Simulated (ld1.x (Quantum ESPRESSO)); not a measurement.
# A PAW potential for Sm, from input to tests

Aim: build the potential from the settings below, then test how well it stands in for the atom: other configurations, scattering, ghost states and the plane-wave cutoff that it needs.

Program: ld1.x (Quantum ESPRESSO) 7.5. Reference atom: PBEsol, scalar-relativistic, spherical and spin-unpolarised. All values are calculated.

## Step 1: Settings

Typed settings, in words:

| Item | Value |
| --- | --- |
| element | samarium (Sm, Z = 62) |
| type | PAW |
| frozen core | [Kr] 4d10 |
| valence charge | 16 |
| reference configuration | 4f6 5s2 5p6 5d0 6s2 6p0 |
| partial waves | 5s (bound): rcut 1.95, rcutus 2.40 bohr; 6s (bound): rcut 1.95, rcutus 2.40 bohr; 5p (bound): rcut 2.20, rcutus 2.85 bohr; 6p (bound, empty): rcut 2.20, rcutus 2.85 bohr; 5d (bound, empty): rcut 2.35, rcutus 2.80 bohr; 5d channel at 2.65 Ry: rcut 2.35, rcutus 2.80 bohr; 4f (bound): rcut 1.25, rcutus 1.50 bohr; 4f channel at 0.15 Ry: rcut 1.25, rcutus 1.50 bohr |
| local potential | all-electron potential smoothed inside 1.75 bohr (lloc = -2) |
| core correction | not asked for |
| augmentation charge | PSQ, inside the norm-conserving radii |

The nodes and maxima of the atom's own shells, from an earlier all-electron run, set the scale for the radii.

All-electron outer shells of the reference configuration (PBEsol, scalar-relativistic, ld1.x):

```csv
shell,level (eV),outermost node (bohr),outermost maximum (bohr)
4p,-247.18,0.30,0.56
4d,-128.69,0.28,0.59
5s,-43.30,0.69,1.27
5p,-23.25,0.74,1.43
6s,-3.60,1.70,3.66
4f,-2.51,–,0.61
5d,-1.70,0.84,2.17
6p,-1.19,2.06,4.94
```

## Step 2: Generation

Sm.in

```
 &input
   title='Sm', zed=62., rel=1, dft='PBESOL', iswitch=3,
   config='[Xe] 4f6 5d0 6s2 6p0',
   nld=4, rlderiv=3.10, eminld=-5.0, emaxld=5.0, deld=0.02
 /
 &inputp
   pseudotype=3, lpaw=.true., tm=.true., lloc=-2, rcloc=1.75,
   nlcc=.false.,
   which_augfun='PSQ', rmatch_augfun_nc=.true.,
   file_pseudopw='Sm.UPF', file_wfcaegen='ae.wfc', file_wfcncgen='nc.wfc', file_beta='beta', file_chi='chi', file_wfcusgen='us.wfc'
 /
8
5S  1  0   2.00   0.00  1.95  2.40  0.0
6S  2  0   2.00   0.00  1.95  2.40  0.0
5P  2  1   6.00   0.00  2.20  2.85  0.0
6P  3  1   0.00   0.00  2.20  2.85  0.0
5D  3  2   0.00   0.00  2.35  2.80  0.0
5D  3  2   0.00   2.65  2.35  2.80  0.0
4F  4  3   6.00   0.00  1.25  1.50  0.0
4F  4  3   0.00   0.15  1.25  1.50  0.0
 &test
   configts(1)='4f6 5s2 5p6 5d0 6s2 6p0'
 /
```

Started as:

```
$ ld1.x < Sm.in > Sm.out
```

Output in Sm.out (without the banner and most projector matrices):

```text
     Program LD1 v.7.5
     --------------------------- All-electron run ----------------------------

     Sm
     scalar relativistic calculation

     atomic number is 62.00
     dft =PBESOL   lsd =0 sic =0 latt =0  beta=0.20 tr2=1.0E-14
     Exchange-correlation= PBESOL
                           (   1   4  10   8   0   0   0)
     mesh =1259 r(mesh) =  99.27220 a.u. xmin = -7.00 dx = 0.01250
     1 Ry =  13.60569312 eV, c = 137.03599908

     n l     nl                  e(Ry)          e(Ha)          e(eV)
     1 0     1S 1( 2.00)     -3429.4609     -1714.7305    -46660.1929
     2 0     2S 1( 2.00)      -560.4290      -280.2145     -7625.0243
     2 1     2P 1( 6.00)      -499.9710      -249.9855     -6802.4517
     3 0     3S 1( 2.00)      -122.7710       -61.3855     -1670.3848
     3 1     3P 1( 6.00)      -103.8747       -51.9373     -1413.2867
     4 0     4S 1( 2.00)       -24.3776       -12.1888      -331.6737
     4 1     4P 1( 6.00)       -18.1675        -9.0837      -247.1809
     3 2     3D 1(10.00)       -78.2849       -39.1424     -1065.1201
     5 0     5S 1( 2.00)        -3.1824        -1.5912       -43.2991
     5 1     5P 1( 6.00)        -1.7085        -0.8543       -23.2454
     4 2     4D 1(10.00)        -9.4584        -4.7292      -128.6883
     4 3     4F 1( 6.00)        -0.1844        -0.0922        -2.5083
     5 2     5D 1( 0.00)        -0.1249        -0.0624        -1.6991
     6 0     6S 1( 2.00)        -0.2646        -0.1323        -3.6004
     6 1     6P 1( 0.00)        -0.0876        -0.0438        -1.1916

     final scf error:  2.8E-15 reached in  29 iterations

     Etot =  -20847.073605 Ry,  -10423.536802 Ha, -283638.885979 eV

     Ekin =   22284.230085 Ry,   11142.115042 Ha,  303192.396016 eV
     Encl =  -50759.764611 Ry,  -25379.882306 Ha, -690621.780299 eV
     Eh   =    8091.569994 Ry,    4045.784997 Ha,  110091.418222 eV
     Exc  =    -463.109072 Ry,    -231.554536 Ha,   -6300.919916 eV

     normalization and overlap integrals

     s(1S/1S) =  1.000000  <r> =   0.0227  <r2> =    0.0007  r(max) =   0.0144
     s(2S/2S) =  1.000000  <r> =   0.0970  <r2> =    0.0111  r(max) =   0.0819
     s(2P/2P) =  1.000000  <r> =   0.0855  <r2> =    0.0089  r(max) =   0.0662
     s(3S/3S) =  1.000000  <r> =   0.2550  <r2> =    0.0743  r(max) =   0.2341
     s(3P/3P) =  1.000000  <r> =   0.2534  <r2> =    0.0744  r(max) =   0.2283
     s(4S/4S) =  1.000000  <r> =   0.5793  <r2> =    0.3787  r(max) =   0.5408
     s(4P/4P) =  1.000000  <r> =   0.6134  <r2> =    0.4280  r(max) =   0.5615
     s(3D/3D) =  1.000000  <r> =   0.2310  <r2> =    0.0628  r(max) =   0.1869
     s(5S/5S) =  1.000000  <r> =   1.4093  <r2> =    2.2363  r(max) =   1.2654
     s(5P/5P) =  1.000000  <r> =   1.6611  <r2> =    3.1422  r(max) =   1.4339
     s(4D/4D) =  1.000000  <r> =   0.6709  <r2> =    0.5225  r(max) =   0.5903
     s(4F/4F) =  1.000000  <r> =   1.0190  <r2> =    1.4706  r(max) =   0.6129
     s(5D/5D) =  1.000000  <r> =   3.3263  <r2> =   13.9297  r(max) =   2.1660
     s(6S/6S) =  1.000000  <r> =   4.2999  <r2> =   20.9977  r(max) =   3.6615
     s(6P/6P) =  1.000000  <r> =   5.9959  <r2> =   41.4113  r(max) =   4.9425

     ------------------------ End of All-electron run ------------------------

     --------------------- Generating PAW atomic setup --------------------

      Generating local potential from pseudized AE potential:
      Matching radius rcloc =   1.7500
      Enforcing V''(0)=0 (lloc=-2)

      Local pseudo, rcloc= 1.730 Estimated cut-off energy=    10.58 Ry

      Computing core charge for PAW:

       r > 0.90 : true rho core
       r < 0.90 : rho core = a sin(br)/r    a=  30.86  b=   2.95

      Integrated core pseudo-charge :  12.38
      Wfc-us  5S rcutus= 2.394  Estimated cut-off energy=     9.76 Ry
      Wfc-us  6S rcutus= 2.394  Estimated cut-off energy=    19.79 Ry
      Wfc-us  5P rcutus= 2.852  Estimated cut-off energy=    10.64 Ry
      Wfc-us  6P rcutus= 2.852  Estimated cut-off energy=    19.88 Ry
      Wfc-us  5D rcutus= 2.781  Estimated cut-off energy=    14.59 Ry
      Wfc-us  5D rcutus= 2.781  Estimated cut-off energy=    28.18 Ry
      Wfc-us  4F rcutus= 1.489  Estimated cut-off energy=    71.48 Ry
      Wfc-us  4F rcutus= 1.489  Estimated cut-off energy=    75.55 Ry

     Required augmentation: PSQ   radius:    2.850000

     Q pseudized with Bessel functions
     Expected ecutrho=    1315.1686 due to l1=  0   l2=  0

     Estimated PAW energy = -596.470522 Ryd

     The PAW screened D coefficients
     3.79467     2.37955     0.00000     0.00000     0.00000     0.00000
     0.00000     0.00000
     2.37955     1.13133     0.00000     0.00000     0.00000     0.00000
     0.00000     0.00000
     0.00000     0.00000    -0.20596     0.64080     0.00000     0.00000
     0.00000     0.00000
     0.00000     0.00000     0.64080     0.32993     0.00000     0.00000
     0.00000     0.00000
     0.00000     0.00000     0.00000     0.00000     0.06404     0.28724
     0.00000     0.00000
     0.00000     0.00000     0.00000     0.00000     0.28724    -0.39247
     0.00000     0.00000
     0.00000     0.00000     0.00000     0.00000     0.00000     0.00000
    -2.72696    -1.43914
     0.00000     0.00000     0.00000     0.00000     0.00000     0.00000
    -1.43914    -0.75602

     The PAW descreened D coefficients (US)
     0.83030     4.79971     0.00000     0.00000     0.00000     0.00000
     0.00000     0.00000
     4.79971    -0.66342     0.00000     0.00000     0.00000     0.00000
     0.00000     0.00000
     0.00000     0.00000     1.44560    -0.06055     0.00000     0.00000
     0.00000     0.00000
     0.00000     0.00000    -0.06055    -2.04068     0.00000     0.00000
     0.00000     0.00000
     0.00000     0.00000     0.00000     0.00000     0.32821     0.28954
     0.00000     0.00000
     0.00000     0.00000     0.00000     0.00000     0.28954    -3.94024
     0.00000     0.00000
     0.00000     0.00000     0.00000     0.00000     0.00000     0.00000
     2.81350     1.75960
     0.00000     0.00000     0.00000     0.00000     0.00000     0.00000
     1.75960     1.08794

     ------------------- End of pseudopotential generation -------------------

     [... the all-electron block is printed once more ...]


     Computing logarithmic derivative in   3.09298
     Computing logarithmic derivative in   3.09298
     Computing the partial wave expansion
     R is outside the sphere for l=    0 j= 0.00
     R is outside the sphere for l=    0 j= 0.00
     R is outside the sphere for l=    1 j= 0.00
     R is outside the sphere for l=    1 j= 0.00
     R is outside the sphere for l=    2 j= 0.00
     R is outside the sphere for l=    2 j= 0.00
     R is outside the sphere for l=    3 j= 0.00
     R is outside the sphere for l=    3 j= 0.00

     ---------------------- Testing the pseudopotential ----------------------

     Sm
     scalar relativistic calculation

     atomic number is 62.00   valence charge is 16.00
     dft = SLA  PW   PSX  PSC   lsd =0 sic =0 latt =0  beta=0.20 tr2=1.0E-14
     mesh =1259 r(mesh) =  99.27220 xmin = -7.00 dx = 0.01250

     n l     nl             e AE (Ry)        e PS (Ry)    De AE-PS (Ry)
     4 3     4F   1( 6.00)       -0.18435       -0.18442        0.00007
     1 0     5S   1( 2.00)       -3.18243       -3.18248        0.00005
     2 1     5P   1( 6.00)       -1.70850       -1.70855        0.00005
     3 2     5D   1( 0.00)       -0.12488       -0.12492        0.00003
     2 0     6S   1( 2.00)       -0.26463       -0.26465        0.00002
     3 1     6P   1( 0.00)       -0.08758       -0.08761        0.00002

     eps = 5.9E-15  iter = 48

     Etot =  -20847.073605 Ry,  -10423.536802 Ha, -283638.885979 eV
     Etotps =  -596.470526 Ry,    -298.235263 Ha,   -8115.394931 eV

     Ekin =     315.972185 Ry,     157.986093 Ha,    4299.020587 eV
     Encl =    -598.184389 Ry,    -299.092195 Ha,   -8138.713233 eV
     Ehrt =     148.850638 Ry,      74.425319 Ha,    2025.216095 eV
     Ecxc =    -463.108959 Ry,    -231.554480 Ha,   -6300.918379 eV

     ---------------------- End of pseudopotential test ----------------------
```

Run time: 2.7 s. Hardware: 1 thread of Neoverse-V2, shared host. (Generation and the later configuration tests together.)

Partial waves on a coarse radial grid (AE all-electron, PS pseudo):

```
r (bohr)    6s AE    6s PS    5d AE   5d PS
   0.143   0.0673   0.1688   0.1474  0.0008
   0.285   0.0029   0.3204  -0.0250  0.0064
   0.428  -0.1482   0.4430  -0.2039  0.0209
   0.570  -0.0964   0.5249  -0.2150  0.0470
   0.713   0.0448   0.5621  -0.1171  0.0860
   0.855   0.1675   0.5543   0.0177  0.1368
   0.998   0.2351   0.5068   0.1521  0.1976
   1.140   0.2462   0.4285   0.2677  0.2638
   1.283   0.2140   0.3292   0.3615  0.3317
   1.425   0.1535   0.2208   0.4328  0.3957
   1.568   0.0765   0.1110   0.4851  0.4525
   1.710  -0.0062   0.0081   0.5209  0.4982
   1.853  -0.0893  -0.0855   0.5439  0.5317
   1.995  -0.1674  -0.1675   0.5566  0.5524
   2.138  -0.2392  -0.2397   0.5614  0.5618
   2.280  -0.3023  -0.3024   0.5603  0.5621
   2.423  -0.3573  -0.3573   0.5547  0.5561
   2.565  -0.4035  -0.4035   0.5461  0.5466
   2.708  -0.4421  -0.4421   0.5352  0.5352
   2.850  -0.4733  -0.4733   0.5229  0.5229
   2.992  -0.4978  -0.4978   0.5097  0.5097
   3.135  -0.5166  -0.5166   0.4959  0.4959
   3.278  -0.5302  -0.5302   0.4817  0.4817
   3.420  -0.5389  -0.5389   0.4675  0.4675
   3.563  -0.5435  -0.5435   0.4530  0.4530
   3.705  -0.5443  -0.5443   0.4386  0.4386
```

## Step 3: Configuration tests

Sm.test.in

```
 &input
   title='Sm', zed=62., rel=1, dft='PBESOL', iswitch=2,
   config='[Xe] 4f6 5d0 6s2 6p0'
 /
 &test
   file_pseudo='Sm.UPF', nconf=8,
   configts(1)='4f6 5s2 5p6 5d0 6s2 6p0',
   configts(2)='4f6 5s2 5p6 5d0 6s1 6p0',
   configts(3)='4f6 5s2 5p6 5d0 6s0 6p0',
   configts(4)='4f5 5s2 5p6 5d0 6s0 6p0',
   configts(5)='4f6 5s2 5p6 5d1 6s0 6p0',
   configts(6)='4f6 5s2 5p6 5d0 6s0 6p1',
   configts(7)='4f6 5s1 5p6 5d0 6s2 6p0',
   configts(8)='4f5 5s2 5p6 5d1 6s1 6p0'
 /
```

Started as:

```
$ ld1.x < Sm.test.in > Sm.test.out
```

Sm.test.out, the pseudopotential blocks, each with the warnings that came before it:

```text
     ---------------------- Testing the pseudopotential ----------------------

     Sm
     scalar relativistic calculation

     atomic number is 62.00   valence charge is 16.00
     dft =SLA  PW   PSX  PSC   lsd =0 sic =0 latt =0  beta=0.20 tr2=1.0E-14
     mesh =1259 r(mesh) =  99.27220 xmin = -7.00 dx = 0.01250

     n l     nl             e AE (Ry)        e PS (Ry)    De AE-PS (Ry)
     4 3     4F   1( 6.00)       -0.18435       -0.18442        0.00007
     1 0     5S   1( 2.00)       -3.18243       -3.18248        0.00005
     2 1     5P   1( 6.00)       -1.70850       -1.70855        0.00005
     3 2     5D   1( 0.00)       -0.12488       -0.12492        0.00003
     2 0     6S   1( 2.00)       -0.26463       -0.26465        0.00002
     3 1     6P   1( 0.00)       -0.08758       -0.08761        0.00002

     eps = 8.7E-15  iter = 45

     Etot =  -20847.073605 Ry,  -10423.536802 Ha, -283638.885978 eV
     Etotps =  -596.470525 Ry,    -298.235263 Ha,   -8115.394923 eV

     Ekin =     315.972185 Ry,     157.986093 Ha,    4299.020589 eV
     Encl =    -598.184389 Ry,    -299.092195 Ha,   -8138.713229 eV
     Ehrt =     148.850638 Ry,      74.425319 Ha,    2025.216096 eV
     Ecxc =    -463.108959 Ry,    -231.554480 Ha,   -6300.918379 eV

     ---------------------- End of pseudopotential test ----------------------

     ---------------------- Testing the pseudopotential ----------------------

     Sm
     [...]
     n l     nl             e AE (Ry)        e PS (Ry)    De AE-PS (Ry)
     4 3     4F   1( 6.00)       -0.63325       -0.63130       -0.00195
     1 0     5S   1( 2.00)       -3.63642       -3.63523       -0.00120
     2 1     5P   1( 6.00)       -2.16131       -2.16037       -0.00094
     3 2     5D   1( 0.00)       -0.53032       -0.53031       -0.00001
     2 0     6S   1( 1.00)       -0.61850       -0.61860        0.00010
     3 1     6P   1( 0.00)       -0.38770       -0.38729       -0.00041

     eps = 5.7E-15  iter = 51

     Etot =  -20846.635297 Ry,  -10423.317649 Ha, -283632.922500 eV
     Etotps =  -596.031959 Ry,    -298.015979 Ha,   -8109.427919 eV
     dEtot_ae =       0.438308 Ry
     dEtot_ps =       0.438567 Ry,   Delta E=      -0.000259 Ry

     [...]
     ---------------------- End of pseudopotential test ----------------------

     Warning: convergence not achieved
     ---------------------- Testing the pseudopotential ----------------------

     Sm
     [...]
     n l     nl             e AE (Ry)        e PS (Ry)    De AE-PS (Ry)
     4 3     4F   1( 6.00)       -1.15663       -1.15553       -0.00111
     1 0     5S   1( 2.00)       -4.16597       -4.16608        0.00011
     2 1     5P   1( 6.00)       -2.68645       -2.68658        0.00013
     3 2     5D   1( 0.00)       -0.99661       -0.99672        0.00011
     2 0     6S   1( 0.00)       -1.00026       -1.00039        0.00013
     3 1     6P   1( 0.00)       -0.70976       -0.70946       -0.00031

     eps = 9.1E-11  iter =201

     Etot =  -20845.827766 Ry,  -10422.913883 Ha, -283621.935472 eV
     Etotps =  -595.224146 Ry,    -297.612073 Ha,   -8098.437069 eV
     dEtot_ae =       1.245839 Ry
     dEtot_ps =       1.246379 Ry,   Delta E=      -0.000540 Ry

     [...]
     ---------------------- End of pseudopotential test ----------------------
```

5 tests gave no usable energy difference (4f5 5s2 5p6 5d0 6s0 6p0; 4f6 5s2 5p6 5d1 6s0 6p0; 4f6 5s2 5p6 5d0 6s0 6p1; 4f6 5s1 5p6 5d0 6s2 6p0; others); the test run stopped with "negative rho".

Energies count from the reference configuration 4f6 5s2 5p6 5d0 6s2 6p0; the error is all-electron less pseudo. A star marks tests that logged a warning.

```csv
valence configuration,charge,ΔE all-electron (eV),error AE − PS (meV)
4f6 5s2 5p6 5d0 6s1 6p0,+1,5.963,-3.5
4f6 5s2 5p6 5d0 6s0 6p0 *,+2,16.951,-7.3
```

## Step 4: Does it scatter like the atom?

Taken from the files of the generation run. The phase is arctan(r·u′/u) with u = r·R, unwrapped, with energies in Ry. A pole is an energy at which the radial function vanishes at the test radius. The pseudo phase is shifted by a multiple of π to meet the all-electron one at the reference energy. Levels narrower than the energy grid can be missing from the poles. Left out: p, where the overlap operator is not positive , so their phases aren't trusted. The last column is the largest difference on the grid between −1 and +1 Ry.

| channel | radius (bohr) | reference (Ry) | poles AE | poles PS | window around the reference with phases within 0.05 rad (Ry) | largest difference near zero (rad) |
| --- | --- | --- | --- | --- | --- | --- |
| s | 3.09 | -0.26 | -3.14, 2.24 | -3.14, 2.12 | below 3.1 | 0.004 |
| d | 3.09 | -0.12 | 0.60 | 0.61 | the whole range | 0.002 |
| f | 3.09 | -0.18 | -0.15, 3.17 | -0.15, 3.18 | the whole range | 0.000 |

Phases (rad) along the scan:

```
E (Ry)    s AE    s PS    d AE    d PS
 -5.00   1.409   1.409   1.424   1.424
 -4.48   1.395   1.395   1.415   1.416
 -3.96   1.374   1.374   1.405   1.405
 -3.44   1.306   1.306   1.391   1.392
 -2.92  -1.726  -1.726   1.375   1.375
 -2.40  -1.787  -1.787   1.351   1.353
 -1.88  -1.835  -1.835   1.317   1.319
 -1.36  -1.903  -1.904   1.259   1.260
 -0.84  -2.035  -2.035   1.125   1.126
 -0.32  -2.401  -2.401   0.418   0.419
  0.20  -3.615  -3.617  -1.334  -1.333
  0.72  -4.349  -4.352  -1.609  -1.607
  1.24  -4.559  -4.564  -1.736  -1.733
  1.76  -4.656  -4.664  -1.877  -1.874
  2.28  -4.716  -4.731  -2.196  -2.195
  2.80  -4.764  -4.795  -3.428  -3.427
  3.32  -4.811  -4.895  -4.293  -4.287
  3.84  -4.867  -5.355  -4.511  -4.503
  4.36  -4.951  -7.579  -4.605  -4.595
  4.88  -5.130  -7.793  -4.661  -4.647
```

## Step 5: Cutoff and ghost test in a Bessel basis

This step uses the generator's waves and projectors in a separate script. Basis: spherical Bessel functions vanishing at 20 bohr, q² up to the cutoff; potential fixed at the reference.

No cutoffs are read. The overlap operator is not positive in p (lowest eigenvalue -0.113), so the test is not defined there. The ghost test is not conclusive.

## Step 6: Outcome

| quantity | value |
| --- | --- |
| cutoffs | not determined |
| bound ghosts | not determined |
| largest test error (AE − PS) | -7.3 meV, for 4f6 5s2 5p6 5d0 6s0 6p0 (this test logged a warning) (5 tests unsolved) |
| largest phase difference near zero energy, channels read | 0.004 rad |
| lowest eigenvalue of the overlap (Bessel basis) | -0.113 (p) |
| density cutoff estimated by the generator | 1315 Ry |

The overlap operator is not positive definite in p, so a plane-wave run would break down once the basis is large enough. By total energies transferability is good where solved: the largest error is 7.3 meV on 17.0 eV, for 4f6 5s2 5p6 5d0 6s0 6p0. The test run broke off, so later configurations gave nothing; the verdict rests on few tests. No cutoffs are read. Ghosts could not be judged. Near zero energy the phases of the channels with partial waves that could be evaluated agree within 0.004 rad. These are tests on the free atom; a crystal test is still owed.
